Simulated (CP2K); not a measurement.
**PM3 run of C3H6As (SMILES C=[C]C[AsH2])**

What is the energy change on altering one bond length of C3H6As at PM3? 

The calculation is run with CP2K 2026.2.

1 further run of the same task is left out (set aside as unsound or not needed).

## (1) The structure to begin with

C3H6As: 10 atoms, total charge 0, spin state doublet. As SMILES, `C=[C]C[AsH2]`. Geometry: a GFN2-xTB relaxation, a rough one for these elements and not checked as a minimum.

Bond lengths: C1–C2 1.293 Å, C2–C3 1.419 Å, C3–As4 2.065 Å, C1–H5 1.079 Å, C1–H6 1.096 Å, C3–H7 1.096 Å, C3–H8 1.096 Å, As4–H9 1.500 Å, As4–H10 1.501 Å. Some angles: C1–C2–C3 144.7°, C2–C3–As4 115.2°, C2–C1–H5 122.8°, C2–C1–H6 122.8°, C2–C3–H7 111.5°, C2–C3–H8 111.4°, As4–C3–H7 105.1°, As4–C3–H8 105.2°, C3–As4–H9 93.6°, C3–As4–H10 93.5°.

## (2) Energy and forces at PM3

Input file molecule.xyz:

```xyz
10

C     -1.322390     0.512450    -0.859290
C     -0.766130    -0.573130    -0.429260
C      0.332200    -1.101400     0.296520
As     1.672990     0.299460     1.007740
H     -2.237930     0.512720    -1.430570
H     -0.903200     1.507690    -0.672930
H      0.929890    -1.782400    -0.319660
H     -0.002820    -1.653210     1.181930
H      0.595750     1.215200     1.509540
H      1.701630     1.062620    -0.284020
```

Input file calc.inp:

```
&GLOBAL
  PROJECT calc
  RUN_TYPE ENERGY_FORCE
  PRINT_LEVEL MEDIUM
&END GLOBAL

&FORCE_EVAL
  METHOD QUICKSTEP
  &DFT
    CHARGE 0
    MULTIPLICITY 2
    UKS T
    ! Quickstep
    &QS
      METHOD PM3
      EPS_DEFAULT 1.0E-10
      &SE
        &COULOMB
          CUTOFF [angstrom] 50
          RC_RANGE [angstrom] 0
        &END COULOMB
        &EXCHANGE
          CUTOFF [angstrom] 50
          RC_RANGE [angstrom] 0
        &END EXCHANGE
      &END SE
    &END QS
    &POISSON
      PERIODIC NONE
      POISSON_SOLVER ANALYTIC
    &END POISSON
    &SCF
      SCF_GUESS ATOMIC
      EPS_SCF 1.0E-06
      MAX_SCF 100
      ADDED_MOS 4
      &DIAGONALIZATION
        ALGORITHM STANDARD
      &END DIAGONALIZATION
      &MIXING
        METHOD DIRECT_P_MIXING
        ALPHA 0.4
      &END MIXING
    &END SCF
    &PRINT
      &MOMENTS
        PERIODIC F
        REFERENCE COM
        MAX_MOMENT 1
      &END MOMENTS
      &MO ON
        ENERGIES T
        OCCUPATION_NUMBERS T
        NDIGITS 6
        &EACH
          QS_SCF 0
        &END EACH
        ADD_LAST NUMERIC
      &END MO
      &HIRSHFELD OFF
      &END HIRSHFELD
    &END PRINT
  &END DFT
  &SUBSYS
    &CELL
      ABC [angstrom] 15.9 15.3 14.9
      PERIODIC NONE
    &END CELL
    &TOPOLOGY
      COORD_FILE_NAME molecule.xyz
      COORD_FILE_FORMAT XYZ
      &CENTER_COORDINATES
      &END CENTER_COORDINATES
    &END TOPOLOGY
  &END SUBSYS
  &PRINT
    &FORCES ON
    &END FORCES
  &END PRINT
&END FORCE_EVAL
```

Launch:

```
OMP_NUM_THREADS=1 cp2k.psmp -i calc.inp > calc.out 2>&1
```

The program printed:

```text
CP2K| version string:                                       CP2K version 2026.2
[...]
 GLOBAL| Method name                                                        CP2K
[...]
 GLOBAL| Run type                                                   ENERGY_FORCE
[...]
                             - Atoms:                                         10
[...]
                             - Spherical basis functions:                     22
[...]
 Number of electrons:                                                         12
[...]
     1 P_Mix/Diag. 0.40E+00    0.0     0.39355042       -14.8940636851 -1.49E+01
[...]
    26 DIIS/Diag.  0.10E-06    0.0     0.00000055       -20.9759070429 -3.35E-12
  *** SCF run converged in    26 steps ***
  Core-core repulsion energy [eV]:                           1286.95829446746188
  Core Hamiltonian energy [eV]:                              -838.43596133873700
  Two-electron integral energy [eV]:                        -2038.61158282497468
  Electronic energy [eV]:                                   -1857.74175275122411
  Total energy [eV]:                                         -570.78345828376234
  Atomic reference energy [eV]:                               573.68512732755448
  Heat of formation [kcal/mol]:                                66.91408307829948
[...]
 SE_DIPOLE| Moment [Debye]         -0.22968994      -0.61298277      -0.09854275
 SE_DIPOLE| Derivative [a.u.]       0.00000000       0.00000000       0.00000000
 ENERGY| Total FORCE_EVAL ( QS ) energy [hartree]            -20.975907042899301
 FORCES| Atomic forces [hartree/bohr]
 FORCES|   Atom     x               y               z               |f|
 FORCES|      1 -1.03213458E-02  1.66451931E-02 -7.62726461E-03   2.10182729E-02
 FORCES|      2  1.89329209E-02 -6.01554012E-03  1.21182464E-02   2.32700261E-02
 FORCES|      3  6.51697332E-03  2.12515233E-03  4.02280251E-03   7.94796538E-03
 FORCES|      4 -1.07815428E-02 -1.67599087E-02 -5.43531292E-03   2.06562057E-02
 FORCES|      5 -4.20871188E-03 -1.28981571E-03 -2.52735497E-03   5.07586479E-03
 FORCES|      6 -2.25349944E-03 -2.43138179E-03 -1.25526888E-03   3.54479578E-03
 FORCES|      7  1.37595748E-03 -7.97831905E-04 -2.21351990E-03   2.72570452E-03
 FORCES|      8 -1.31452351E-03 -4.75869552E-04  2.31382401E-03   2.70336928E-03
 FORCES|      9 -2.99720713E-03  5.04313508E-03  6.69473886E-03   8.90146001E-03
 FORCES|     10  5.05097886E-03  3.95686731E-03 -6.09089051E-03   8.84692791E-03
 FORCES| Sum     5.65519853E-16 -3.19189120E-16  1.38777878E-16
 FORCES| Total atomic force                                       6.64043446E-16
[...]
```

Run time: 1 s. Hardware: 1 thread of Intel Xeon Platinum 8375C at 2.90GHz (Ice Lake), shared host; peak memory 0.19 GiB.

## (3) The distorted shape at the same level

Input file molecule.xyz:

```xyz
10

C     -1.382144     0.580533    -0.797687
C     -0.825884    -0.505047    -0.367657
C      0.272446    -1.033317     0.358123
As     1.613236     0.367543     1.069343
H     -2.297684     0.580803    -1.368967
H     -0.962954     1.575773    -0.611327
H      0.929890    -1.782400    -0.319660
H     -0.062574    -1.585127     1.243533
H      0.535996     1.283283     1.571143
H      1.641876     1.130703    -0.222417
```

Input file calc.inp:

```
&GLOBAL
 PROJECT calc
 RUN_TYPE ENERGY_FORCE
 PRINT_LEVEL MEDIUM
&END

&FORCE_EVAL
 METHOD QUICKSTEP
 &DFT
  CHARGE 0
  MULTIPLICITY 2
  LSD T
  &QS
   METHOD PM3
   EPS_DEFAULT 1.0E-10
   &SE
    &COULOMB
     CUTOFF [angstrom] 50
     RC_RANGE [angstrom] 0
    &END
    &EXCHANGE
     CUTOFF [angstrom] 50
     RC_RANGE [angstrom] 0
    &END
   &END
  &END
  &POISSON
   PERIODIC NONE
   POISSON_SOLVER ANALYTIC
  &END
  &SCF
   SCF_GUESS ATOMIC
   EPS_SCF 1.0E-06
   MAX_SCF 100
   ADDED_MOS 4
   &DIAGONALIZATION
    ALGORITHM STANDARD
   &END
   &MIXING
    METHOD DIRECT_P_MIXING
    ALPHA 0.4
   &END
  &END
  &PRINT
   &MOMENTS
    PERIODIC F
    REFERENCE COM
    MAX_MOMENT 1
   &END
   &MO ON
    ENERGIES T
    OCCUPATION_NUMBERS T
    NDIGITS 6
    &EACH
     QS_SCF 0
    &END
    ADD_LAST NUMERIC
   &END
   &HIRSHFELD OFF
   &END
  &END
 &END
 &SUBSYS
  ! vacuum box
  &CELL
   ABC [angstrom] 15.9 15.4 14.9
   PERIODIC NONE
  &END
  &TOPOLOGY
   COORD_FILE_NAME molecule.xyz
   COORD_FILE_FORMAT XYZ
   &CENTER_COORDINATES
   &END
  &END
 &END
 ! extra output
 &PRINT
  &FORCES ON
  &END
 &END
&END
```

Launch:

```
OMP_NUM_THREADS=1 cp2k.psmp calc.inp > calc.out
```

The program printed:

```text
CP2K| version string:                                       CP2K version 2026.2
[...]
 GLOBAL| Method name                                                        CP2K
[...]
 GLOBAL| Run type                                                   ENERGY_FORCE
[...]
                             - Atoms:                                         10
[...]
                             - Spherical basis functions:                     22
[...]
 Number of electrons:                                                         12
[...]
     1 P_Mix/Diag. 0.40E+00    0.0     0.39350585       -14.9285285118 -1.49E+01
[...]
    26 DIIS/Diag.  0.97E-07    0.0     0.00000050       -20.9704964225 -3.22E-12
  *** SCF run converged in    26 steps ***
  Core-core repulsion energy [eV]:                           1282.07662706004135
  Core Hamiltonian energy [eV]:                              -837.72566388583539
  Two-electron integral energy [eV]:                        -2029.97438198026816
  Electronic energy [eV]:                                   -1852.71285487596924
  Total energy [eV]:                                         -570.63622781592812
  Atomic reference energy [eV]:                               573.68512732755448
  Heat of formation [kcal/mol]:                                70.30929859310439
[...]
 SE_DIPOLE| Moment [Debye]         -0.24637228      -0.57499767      -0.07648297
 SE_DIPOLE| Derivative [a.u.]       0.00000000       0.00000000       0.00000000
 ENERGY| Total FORCE_EVAL ( QS ) energy [hartree]            -20.970496422527688
 FORCES| Atomic forces [hartree/bohr]
 FORCES|   Atom     x               y               z               |f|
 FORCES|      1 -1.03451913E-02  1.67983901E-02 -7.71869812E-03   2.11845980E-02
 FORCES|      2  2.12336858E-02 -7.75304912E-03  1.23623776E-02   2.57644632E-02
 FORCES|      3  3.10574831E-02 -2.55191554E-02 -2.22095119E-02   4.59244702E-02
 FORCES|      4 -1.10950896E-02 -1.82001987E-02 -6.44666390E-03   2.22689856E-02
 FORCES|      5 -4.22748157E-03 -1.28621058E-03 -2.49853901E-03   5.07628163E-03
 FORCES|      6 -2.25041128E-03 -2.42915355E-03 -1.25170425E-03   3.54004258E-03
 FORCES|      7 -2.68219718E-02  3.06870150E-02  2.74054383E-02   4.91138383E-02
 FORCES|      8  4.43080625E-04 -1.29495587E-03 -2.45953660E-04   1.39058418E-03
 FORCES|      9 -3.06113944E-03  5.01886556E-03  6.68135645E-03   8.89944437E-03
 FORCES|     10  5.06703550E-03  3.97845257E-03 -6.07810142E-03   8.85698879E-03
 FORCES| Sum     2.11636264E-16  2.91433544E-16  1.66533454E-16
 FORCES| Total atomic force                                       3.96808279E-16
[...]
```

Run time: 0.95 s. Hardware: 1 thread of Intel Xeon Platinum 8375C at 2.90GHz (Ice Lake), shared host; peak memory 0.19 GiB.

## (4) What came out

At PM3:

| quantity | value |
| --- | --- |
| first shape: total energy | -20.97591 Eh |
| first shape: dipole moment | 0.66 D |
| first shape: HOMO energy (highest over α and β) | -9.06 eV |
| first shape: LUMO energy (lowest over α and β) | -0.44 eV |
| first shape: heat of formation at this unrelaxed shape | 66.9 kcal/mol |
| first shape: largest force on an atom | 1.197 eV/Å |
| distorted shape: total energy | -20.97050 Eh |
| distorted shape: dipole moment | 0.63 D |
| distorted shape: HOMO energy (highest over α and β) | -9.04 eV |
| distorted shape: LUMO energy (lowest over α and β) | -0.42 eV |
| distorted shape: heat of formation at this unrelaxed shape | 70.3 kcal/mol |
| distorted shape: largest force on an atom | 2.526 eV/Å |
| energy change with the C3–H7 bond stretched from 1.096 to 1.205 Å | 0.147 eV |

With the C3–H7 bond stretched from 1.096 to 1.205 Å the energy rises by 0.15 eV (14.2 kJ/mol). The first shape isn't relaxed at this level, so the change isn't measured from a minimum. The largest force (first shape) is 1.20 eV/Å: the shape isn't a stationary point for this species at this level.
